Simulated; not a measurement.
# A free layer of Hf2NO2, part 2 of 4

Aim: for Hf2NO2, apply electric fields across it.

DFT PBE+D3(BJ), scalar-relativistic, plane waves, PAW. The steps go on from the part before.

## (5) Field of +0.20 V/Å along the normal

input.yaml reads:

```yaml
crystal:
  lattice:
    - [3.2142604854, 0.0, 0.0]
    - [-1.6071302427, 2.7836312347, 0.0]
    - [0.0, 0.0, 34.0]
  atoms:
    - { symbol: Hf, position: [0.3333333333, 0.6666666667, 0.5392837018] }
    - { symbol: Hf, position: [0.6666666667, 0.3333333333, 0.4607162982] }
    - { symbol: "N", position: [0.0, 0.0, 0.5] }
    - { symbol: O, position: [0.6666666667, 0.3333333333, 0.5684107782] }
    - { symbol: O, position: [0.3333333333, 0.6666666667, 0.4315892218] }
  periodic: [true, true, false]
basis:
  ecutwfc: 420
kpoints:
  mp_grid: { grid: [12, 12, 1] }
  band_path:
    path:
      - [0, 0, 0]
      - [0.5, 0, 0]
      - [0.3333333333333, 0.3333333333333, 0]
      - [0, 0, 0]
    npoints: 8
hamiltonian:
  xc: pbe
  dispersion: d3bj
scf:
  occupations: { method: gaussian, width: 0.1 }
output:
  forces: true
  stress: true
  eigenvalues: true
  write_density: true
  write_potential: true
  elf: true
  volumetric_format: npy
efield:
  axis: 3
  amplitude: 0.2
```

Started as:

```sh
dft run input.yaml --threads 1 --pin off --max-ram 2560MiB --backend cpu --events-out ev --progress --plain --runs-dir out
```

What it wrote:

```text
Warning: RAYON_NUM_THREADS=1 ignored (pool sized by the plan → 1); use --threads N
Engine: dft, x86_64-unknown-linux-gnu
Pseudopotentials: kind: paw
Pseudopotential: Hf, paw, valence charge 26, recommended cutoff 420 eV (normal), Hf.paw
Pseudopotential: N, paw, valence charge 5, recommended cutoff 420 eV (normal), N.paw
Pseudopotential: O, paw, valence charge 6, recommended cutoff 420 eV (normal), O.paw
Functional definition: PBE
  parameter kappa = 0.804
  parameter beta = 0.06672455060314922
  exchange = pbe_x(kappa = kappa, mu = beta*pi^2/3)
  correlation = pbe_c(beta = beta)
Crystal: 5 atoms, lattice volume = 304.209 Å³
Basis set: ecut = 420 eV, 6005 PW (Γ), exchange–correlation on 48×48×480 points (8 copies of the dense FFT grid, shifted against one another)
Bands: 42, of which v1, the nominal top of the filled ones, is band 35 counted from 1 (34 counted from 0)
Symmetry: 6 space group operations
k-points: 19 of 144 (time reversal used)
Non-local potential: Hf, projectors of the file, l = 0: 3, l = 1: 2, l = 2: 2, l = 3: 3
Non-local potential: N, projectors of the file, l = 0: 2, l = 1: 2, l = 2: 1
Non-local potential: O, projectors of the file, l = 0: 2, l = 1: 2, l = 2: 1
PAW form: soft (Blöchl's): semilocal exchange-correlation on the pseudo side does not see the compensation charge
PAW one-centre angular grid: Hf, 590 points (default); XC on 64 Gauss nodes
PAW one-centre angular grid: N, 110 points (default); XC on 64 Gauss nodes
PAW one-centre angular grid: O, 110 points (default); XC on 64 Gauss nodes
Initial density: superposition of atomic densities (neutral atoms: chi_scale 0, normalization atom, screened)
Initial wavefunctions: pseudopotential atomic-orbital guess
Functional: x = pbe(κ = 0.804, μ = 0.2195149727645171), c = pbe(β = 0.06672455060314922)
SCF iter   1: F=—  HF=-32975.992430 eV  |F-HF|=—  |Δ(HF+E_count)|=         —  Δρ=7.75e-2  dr2=2.13e1  ethr=3.10e-3  p=0.065 e·Å  V_vac-E_F(+/−)=7.76/5.41 eV  ⟨swp⟩=12.1  Hψ=4923  notcnv=0
efield: sawtooth ramp at fractional position 0.7794 (placed from the atoms, in the widest stretch of the axis that holds none; the zero of the levels goes with the place), width 0.4412; the density the first Hamiltonian is built on has a dipole p = 0.065 e·Å; `efield.dipole_correction` is off, so that where the cell repeats along the axis the dipole's images put a field D = 3.87e-2 V/Å through it; the planar-averaged density in the ramp window peaks in size at 1.5e-6 e/Å³
preconditioner: auto → LDOS  [insulator: Δε(μ)=0.242 eV  Ē_g=17.832 eV  σ=0.100 eV  W_gap=0.77  n_scr=22 (ndim 8)  ℏωp=17.2 eV  f_vac=0.772  D(μ)=0.90/eV (n_scr^D=6)  ε∞_Penn≈1.9  β→1.0]
SCF iter   2: F=—  HF=-32977.348257 eV  |F-HF|=—  |Δ(HF+E_count)|=    1.36e0  Δρ=1.05e-1  dr2=3.03e1  ethr=3.10e-3  p=0.048 e·Å  V_vac-E_F(+/−)=3.91/1.22 eV  ⟨swp⟩=6.3  Hψ=2768  notcnv=0  defer=44
SCF iter   3: F=—  HF=-32970.286388 eV  |F-HF|=—  |Δ(HF+E_count)|=    7.06e0  Δρ=1.83e-2  dr2=5.36e-1  ethr=3.10e-3  p=0.058 e·Å  V_vac-E_F(+/−)=5.47/2.96 eV  ⟨swp⟩=5.3  Hψ=2456  notcnv=0  defer=38
SCF iter   4: F=—  HF=-32970.243492 eV  |F-HF|=—  |Δ(HF+E_count)|=   4.29e-2  Δρ=3.56e-3  dr2=3.08e-2  ethr=7.77e-4  p=0.053 e·Å  V_vac-E_F(+/−)=5.70/3.11 eV  ⟨swp⟩=3.5  Hψ=1823  notcnv=0  defer=38
SCF iter   5: F=—  HF=-32970.215370 eV  |F-HF|=—  |Δ(HF+E_count)|=   2.81e-2  Δρ=2.19e-3  dr2=9.25e-3  ethr=4.46e-5  p=0.055 e·Å  V_vac-E_F(+/−)=5.68/3.11 eV  ⟨swp⟩=3.4  Hψ=2139  notcnv=0  defer=38
SCF iter   6: F=—  HF=-32970.212161 eV  |F-HF|=—  |Δ(HF+E_count)|=   3.21e-3  Δρ=6.42e-4  dr2=5.01e-4  ethr=1.34e-5  p=0.055 e·Å  V_vac-E_F(+/−)=5.73/3.18 eV  ⟨swp⟩=3.7  Hψ=1968  notcnv=0  defer=38
SCF iter   7: F=—  HF=-32970.212764 eV  |F-HF|=—  |Δ(HF+E_count)|=   6.03e-4  Δρ=3.18e-4  dr2=2.29e-4  ethr=7.26e-7  p=0.056 e·Å  V_vac-E_F(+/−)=5.75/3.20 eV  ⟨swp⟩=3.0  Hψ=1623  notcnv=0  defer=38
SCF iter   8: F=—  HF=-32970.212686 eV  |F-HF|=—  |Δ(HF+E_count)|=   7.85e-5  Δρ=1.08e-4  dr2=2.13e-5  ethr=3.31e-7  p=0.056 e·Å  V_vac-E_F(+/−)=5.75/3.20 eV  ⟨swp⟩=3.4  Hψ=1893  notcnv=0  defer=38
SCF iter   9: F=—  HF=-32970.212636 eV  |F-HF|=—  |Δ(HF+E_count)|=   5.01e-5  Δρ=3.34e-5  dr2=4.51e-6  ethr=3.09e-8  p=0.056 e·Å  V_vac-E_F(+/−)=5.75/3.20 eV  ⟨swp⟩=3.5  Hψ=2064  notcnv=0  defer=38
SCF iter  10: F=—  HF=-32970.212636 eV  |F-HF|=—  |Δ(HF+E_count)|=   4.31e-7  Δρ=1.52e-5  dr2=1.43e-6  ethr=6.54e-9  p=0.056 e·Å  V_vac-E_F(+/−)=5.75/3.21 eV  ⟨swp⟩=3.2  Hψ=1878  notcnv=0  defer=38
SCF iter  11: F=—  HF=-32970.212636 eV  |F-HF|=—  |Δ(HF+E_count)|=   4.51e-7  Δρ=5.47e-6  dr2=5.30e-7  ethr=2.07e-9  p=0.056 e·Å  V_vac-E_F(+/−)=5.75/3.21 eV  ⟨swp⟩=2.9  Hψ=1609  notcnv=0  defer=38
SCF iter  12: F=-32970.212636 eV  HF=-32970.212636 eV  |F-HF|=2.65e-8  |Δ(HF+E_count)|=   3.22e-7  Δρ=2.85e-6  dr2=6.39e-8  ethr=1.45e-10  p=0.055 e·Å  V_vac-E_F(+/−)=5.75/3.21 eV  ⟨swp⟩=31.3  Hψ=11843  notcnv=0
SCF 1 converged in 12 iterations: F = -32970.212636 eV  dr2 = 6.39e-8
NSCF: frozen V_eff on 25 k-points
efield: sawtooth ramp at fractional position 0.7794 (kept from the solve that this one continues, or follows in the run), width 0.4412; the density the first Hamiltonian is built on has a dipole p = 0.055 e·Å; `efield.dipole_correction` is off, so that where the cell repeats along the axis the dipole's images put a field D = 3.30e-2 V/Å through it; the planar-averaged density in the ramp window peaks in size at 6.1e-7 e/Å³
WARN: The output density's exchange-correlation potential varies sharply where the density is thin. Do not read a vacuum level from v_tot or v_xc, or from such a field of the output density. On a cell that repeats whose density bears no net charge and no dipole along the vacuum's axis use v_es (v_loc + v_h of the components); under efield.dipole_correction with no amplitude use v_es + v_field, which holds any external_charges[].barrier, or the levels of the report's work_function block, which leave it out; under a non-zero efield.amplitude the vacuum is tilted and has no level; on a cell that repeats and bears such a dipole with no correction it is tilted too, and efield.dipole_correction with no amplitude gives each side of its ramp a level where efield: is served; in a cell that repeats whose density bears a net charge (total_charge, or a fill off its count) it is curved and has none; of a slab under crystal.periodic whose density bears no net charge use v_es, which has a level on each side, short of where the two are joined; of another it falls or rises all the way out and has none; of a slab beside external_charges read slab_vacuum_level instead, which it has where they leave it neutral. The grid or the basis barely resolves most such structure, and the values can differ between equally converged runs; as a rule a tighter scf.convergence.dr2_threshold does not remove it. Where the density itself ripples (under the LDA too) a higher basis.ecutwfc lessens it. The files hold the spikes' plane waves up to the density's cutoff. Files: v_tot_of_output_density and the like, and their columns of v_z.tsv (output.write_potential); v_xc_of_output_density and the like, and their columns of v_comp_z.tsv (output.write_potential_components). Measured: with its Gaussian average of σ = 0.25 Å subtracted twice, the exchange-correlation potential is over 0.1 eV at 38 of the grid points where the equally averaged density (valence and model cores) is under 1e-3 e/Å³, and 0.272 eV at the most among them, at an averaged density of 2.4e-7 e/Å³. The input density's (outcome.potential() and, of a run that writes arrays, v_tot and v_xc) is over 0.1 eV, so measured, at 37 points of its own thin density, 0.213 eV at the most. See output.write_potential in the manual, Limitations
SCF converged after 12 iterations
Free energy (F): -32970.212636 eV
Harris-Foulkes:  -32970.212636 eV  (|F-HF|=2.65e-8)
Internal energy: -32970.198372 eV  (E = F + TS)
E sigma→0 (E₀):  -32970.205504 eV
Entropy (-TS):   -0.014264 eV (-2.853 meV/atom)
Fermi energy:    -4.544076 eV
Dipole field:    D = 0.032925 V/Å  (p = 0.055352 e·Å, saw-weighted)
Work function:   not extracted (applied field tilts the vacuum); planar V_es + V_field profile in the machine report
Levels:          The Fermi level and band energies are counted from a zero that moves with the ramp; work functions are not
--- Per-component energies (eV) ---
  E_band       = -1526.243544
  E_kinetic    = 1326.894288
  E_local      = -332873.663660  (includes V_loc(G=0)·N_el)
  E_nonlocal   = -2345.528266
  E_hartree    = 165203.421110
  E_xc         = -808.634159
  E_vxc        = -798.443565  (∫ρ·V_xc dr)
  E_paw        = -14297.982935  (= ΣΔE_a)
  E_vpaw       = 2757.665316  (= ΣTr[D̂ρ^β])
  E_aug_tail   = 0.005003  (compensation charges beyond the density's cutoff)
  E_efield     = -0.011070  (sawtooth field / dipole correction)
  E_vefield    = -0.011070  (∫n·V_field dr)
  E_ewald      = 150826.259020
  E_disp       = -0.957702  (pairwise vdW)
  E_smearing   = -0.014264  (= −TS)
  E_closure    = -0.000000  (closes the sum)
  Σ components = -32970.212636   (vs F -32970.212636, Δ=0.00e0)
--- Forces (eV/Å), atoms counted from 1 ---
  atom   1  Hf     0.00000000     0.00000000     0.09618983
  atom   2  Hf     0.00000000     0.00000000     0.09397125
  atom   3  N      0.00000000     0.00000000    -0.02183499
  atom   4  O      0.00000000     0.00000000    -0.08374080
  atom   5  O      0.00000000    -0.00000000    -0.08453882
  max |Σ_I F_I| component: 4.65e-5 eV/Å
--- 2D stress c σ (N/m, compression-positive) ---
       -0.000988      -0.000000      -0.000000
       -0.000000      -0.000988       0.000000
        0.000000       0.000000       0.000000
  P = ½ c Tr σ = -0.0010 N/m
--- Band table (eV; the first three rows and the last of 19) ---
  k-point 0: bands = ["-67.7519", "-67.7233", "-36.8109", "-36.4115", "-36.2338", "-36.2338", "-36.1948", "-36.1948", "-24.5706", "-24.3374", "-20.6329", "-17.6463", "-17.6463", "-17.6342", "-17.6146", "-17.6146", "-17.6071", "-17.6061", "-17.5814", "-17.5814", "-17.5589", "-17.5589", "-17.5456", "-17.5303", "-17.4611", "-12.2398", "-11.1705", "-11.1705", "-10.3039", "-10.3039", "-10.2946", "-8.3620", "-7.9030", "-7.9030", "-3.9058", "-3.9058", "-3.8163", "-2.2205", "-2.0425", "-2.0425", "-1.3623", "-1.0718"]
  k-point 1: bands = ["-67.7489", "-67.7210", "-36.7938", "-36.4243", "-36.2731", "-36.2475", "-36.2470", "-36.2024", "-24.5017", "-24.2986", "-20.6466", "-17.6438", "-17.6428", "-17.6317", "-17.6206", "-17.6124", "-17.6047", "-17.5939", "-17.5840", "-17.5822", "-17.5617", "-17.5596", "-17.5500", "-17.5350", "-17.4716", "-12.1900", "-11.1677", "-11.0939", "-10.4447", "-10.2596", "-10.1617", "-8.3693", "-8.1861", "-8.0661", "-4.0866", "-3.6742", "-3.6398", "-2.1609", "-1.9834", "-1.7196", "-1.4536", "-1.0388"]
  k-point 2: bands = ["-67.7410", "-67.7147", "-36.7471", "-36.5068", "-36.4013", "-36.3160", "-36.2817", "-36.2246", "-24.3346", "-24.2000", "-20.6591", "-17.6354", "-17.6335", "-17.6252", "-17.6210", "-17.6066", "-17.5988", "-17.5929", "-17.5843", "-17.5731", "-17.5691", "-17.5663", "-17.5578", "-17.5463", "-17.4965", "-12.0841", "-11.1178", "-10.8982", "-10.6140", "-10.1518", "-9.9357", "-9.2216", "-8.4080", "-8.0490", "-4.5236", "-3.2734", "-3.1443", "-1.9264", "-1.7306", "-1.6112", "-1.0518", "-0.8038"]
  k-point 18: bands = ["-67.7014", "-67.6858", "-36.8345", "-36.8176", "-36.7519", "-36.5997", "-36.3960", "-36.3803", "-23.8811", "-23.8089", "-20.3037", "-17.6324", "-17.6227", "-17.6063", "-17.6056", "-17.6013", "-17.5924", "-17.5838", "-17.5832", "-17.5811", "-17.5793", "-17.5642", "-17.5498", "-17.5359", "-17.5043", "-11.4944", "-11.4859", "-10.7813", "-10.7001", "-10.1649", "-9.6763", "-9.6528", "-9.0520", "-9.0058", "-3.4415", "-2.8774", "-2.8581", "-1.6320", "-1.0323", "-1.0296", "1.2070", "1.5859"]
```

It took 62 s on 1 thread of Intel Xeon at 2.70GHz, shared host; peak memory 0.62 GiB.

From bands.tsv, the levels nearest the Fermi level at the path's corners, in eV from the Fermi level:

| point | band 31 | band 32 | band 33 | band 34 | band 35 | band 36 | band 37 | band 38 |
| --- | --- | --- | --- | --- | --- | --- | --- | --- |
| Γ | -5.75 | -3.82 | -3.36 | -3.36 | 0.64 | 0.64 | 0.73 | 2.32 |
| M | -5.10 | -5.01 | -4.13 | -4.03 | -0.83 | 1.94 | 3.06 | 3.67 |
| K | -5.13 | -5.11 | -4.51 | -4.46 | 1.10 | 1.67 | 1.69 | 2.91 |
| Γ | -5.75 | -3.82 | -3.36 | -3.36 | 0.64 | 0.64 | 0.73 | 2.32 |

Density in a lattice plane of the grid's cell (edges 3.21 and 34.00 Å, at 0.333 of the third edge), which holds Hf and O.

Ten even steps from '0' (0.00 e/Å³) to '9' (18.84 e/Å³):
```
000000
000000
000000
000000
000000
000000
000000
000000
000000
000000
000393
000000
000000
000000
000000
000000
000000
000000
000000
000000
```
Columns run along the first of these edges and rows up along the second, over one cell in 6 and 20 even steps from the bottom left corner. Atoms in the plane (fractional): Hf at (0.67, 0.46), O at (0.67, 0.57).

ELF in the same plane.

Values, 12 rows by 6 columns:
```
0.00 0.00 0.00 0.00 0.00 0.00
0.00 0.00 0.00 0.00 0.00 0.00
0.00 0.00 0.00 0.00 0.00 0.00
0.00 0.00 0.00 0.00 0.00 0.00
0.41 0.04 0.41 0.81 0.84 0.82
0.53 0.66 0.52 0.19 0.11 0.19
0.41 0.57 0.40 0.08 0.03 0.07
0.00 0.00 0.00 0.00 0.00 0.00
0.00 0.00 0.00 0.00 0.00 0.00
0.00 0.00 0.00 0.00 0.00 0.00
0.00 0.00 0.00 0.00 0.00 0.00
0.00 0.00 0.00 0.00 0.00 0.00
```
Columns run along the first of these edges and rows up along the second, over one cell in 6 and 12 even steps from the bottom left corner. Atoms in the plane (fractional): Hf at (0.67, 0.46), O at (0.67, 0.57).

Both are smooth fields of the valence electrons: close to the nuclei they are not physical.

Maxima of ELF outside the ion cores: 0.85 beside O, off the lines to its neighbours, 0.7 Å from O; 0.83 in the shell around N, 0.6 Å from N.

## (6) Changed: pseudopotentials.kind nc, ecutwfc left out

Changes to input.yaml since step 5:

```diff
@@ -12,13 +12,4 @@
   periodic: [true, true, false]
-basis:
-  ecutwfc: 420
 kpoints:
   mp_grid: { grid: [12, 12, 1] }
-  band_path:
-    path:
-      - [0, 0, 0]
-      - [0.5, 0, 0]
-      - [0.3333333333333, 0.3333333333333, 0]
-      - [0, 0, 0]
-    npoints: 8
 hamiltonian:
@@ -26,2 +17,3 @@
   dispersion: d3bj
+  pseudopotentials: { kind: nc }
 scf:
@@ -30,8 +22,4 @@
   forces: true
+  eigenvalues: true
   stress: true
-  eigenvalues: true
-  write_density: true
-  write_potential: true
-  elf: true
-  volumetric_format: npy
 efield:
```

Started as:

```sh
dft run input.yaml --threads 1 --pin off --max-ram 2560MiB --backend cpu --events-out ev --progress --plain --runs-dir out
```

What it wrote (excerpt; [...] marks lines left out):

```text
Warning: RAYON_NUM_THREADS=1 ignored (pool sized by the plan → 1); use --threads N
[...]
Pseudopotentials: kind: nc
Pseudopotential: Hf, nc, valence charge 26, recommended cutoff 1143 eV (normal), Hf.nc.paw
Pseudopotential: N, nc, valence charge 5, recommended cutoff 1240 eV (normal), N.nc.paw
Pseudopotential: O, nc, valence charge 6, recommended cutoff 1240 eV (normal), O.nc.paw
[... 1 set-up line as earlier in the session ...]
[...]
Crystal: 5 atoms, lattice volume = 304.209 Å³
[...]
  atom   2  Hf     0.00000000     0.00000000     0.06788184
  atom   3  N      0.00000000     0.00000000    -0.02185233
  atom   4  O      0.00000000     0.00000000    -0.09684714
  atom   5  O      0.00000000    -0.00000000    -0.07136918
[...]
--- 2D stress c σ (N/m, compression-positive) ---
        0.081159       0.000000       0.000000
        0.000000       0.081159       0.000000
        0.000000       0.000000       0.000000
  P = ½ c Tr σ = 0.0812 N/m
--- Band table (eV; the first three rows and the last of 19) ---
[...]
```

Wall time 3.5 min (1 thread of Intel Xeon at 2.70GHz, shared host); peak memory 1.4 GiB.

| run | ending | energy change | gap (eV) | force (eV/Å) | cycles | time |
| --- | --- | --- | --- | --- | --- | --- |
| step 5 | converged | - | 0.00 | 0.10 | 12 | 62 s |
| variant | converged | not comparable | 0.00 | 0.12 | 10 | 3.5 min |

A change of potentials puts the total energy on another scale; the largest force goes from 0.10 to 0.12 eV/Å. The cutoff changed too.

(Continued in part 3 of 4.)
